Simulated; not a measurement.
# C5H7ClO: the cost of one run

All numbers below are computed with an electronic-structure code (RKS PBE-D4/STO-3G).

## (1) The structure to begin with

Bond lengths: C1–C2 1.481 Å, C2–C3 1.513 Å, C3–Cl4 1.644 Å, C3–C5 1.309 Å, C5–C6 1.305 Å, C6–O7 1.351 Å, C1–H8 1.095 Å, C1–H9 1.096 Å, C1–H10 1.140 Å, C2–H11 1.094 Å, C2–H12 1.126 Å, C6–H13 1.049 Å, O7–H14 1.001 Å. Angles (14 of 20 angles, heavy atoms first): C1–C2–C3 113.3°, C2–C3–Cl4 118.7°, C2–C3–C5 125.7°, Cl4–C3–C5 115.3°, C3–C5–C6 177.6°, C5–C6–O7 118.9°, C1–C2–H11 107.2°, C1–C2–H12 107.3°, C3–C2–H11 111.2°, C3–C2–H12 111.0°, C2–C1–H8 111.2°, C2–C1–H9 116.3°, C2–C1–H10 112.3°, C5–C6–H13 127.8°.

As a file:

```xyz
14

C    -0.7868   -0.4988    1.9487
C     0.1529   -1.0358    0.9372
C    -0.1247   -0.5359   -0.4639
Cl   -1.1370   -1.4023   -1.4263
C     0.4607    0.4830   -1.0412
C     1.0029    1.5294   -1.6014
O     0.6878    1.8218   -2.8817
H    -1.8248   -0.7193    1.6803
H    -0.6146   -0.8108    2.9849
H    -0.7765    0.6409    1.9878
H     0.0935   -2.1275    0.9877
H     1.1934   -0.7586    1.2667
H     1.6788    2.2086   -1.1749
H    -0.0186    1.1762   -3.1750
```

## (2) Relaxing the start

File input.yaml:

```yaml
crystal:
  periodic: [false, false, false]
  atoms:
    - { symbol: C, position_ang: [-0.7868, -0.4988, 1.9487] }
    - { symbol: C, position_ang: [0.1529, -1.0358, 0.9372] }
    - { symbol: C, position_ang: [-0.1247, -0.5359, -0.4639] }
    - { symbol: Cl, position_ang: [-1.137, -1.4023, -1.4263] }
    - { symbol: C, position_ang: [0.4607, 0.483, -1.0412] }
    - { symbol: C, position_ang: [1.0029, 1.5294, -1.6014] }
    - { symbol: O, position_ang: [0.6878, 1.8218, -2.8817] }
    - { symbol: H, position_ang: [-1.8248, -0.7193, 1.6803] }
    - { symbol: H, position_ang: [-0.6146, -0.8108, 2.9849] }
    - { symbol: H, position_ang: [-0.7765, 0.6409, 1.9878] }
    - { symbol: H, position_ang: [0.0935, -2.1275, 0.9877] }
    - { symbol: H, position_ang: [1.1934, -0.7586, 1.2667] }
    - { symbol: H, position_ang: [1.6788, 2.2086, -1.1749] }
    - { symbol: H, position_ang: [-0.0186, 1.1762, -3.175] }
basis:
  gaussian: { orbitals: STO-3G }
hamiltonian:
  xc: pbe
  dispersion: d4
relax:
  f_tol: 0.02
  max_steps: 40
scf:
  lower_state_search: "off"
output:
  orbitals: {}
```

The run is started by

```
> dft run input.yaml --threads 1 --pin off --max-ram 2048MiB --backend cpu --events-out ev --progress --plain --runs-dir out
```

**Question.** How long does this run take on 1 thread of an Arm CPU, shared host, and how much memory does it need?

About 51 s, with a peak of 0.12 GiB.
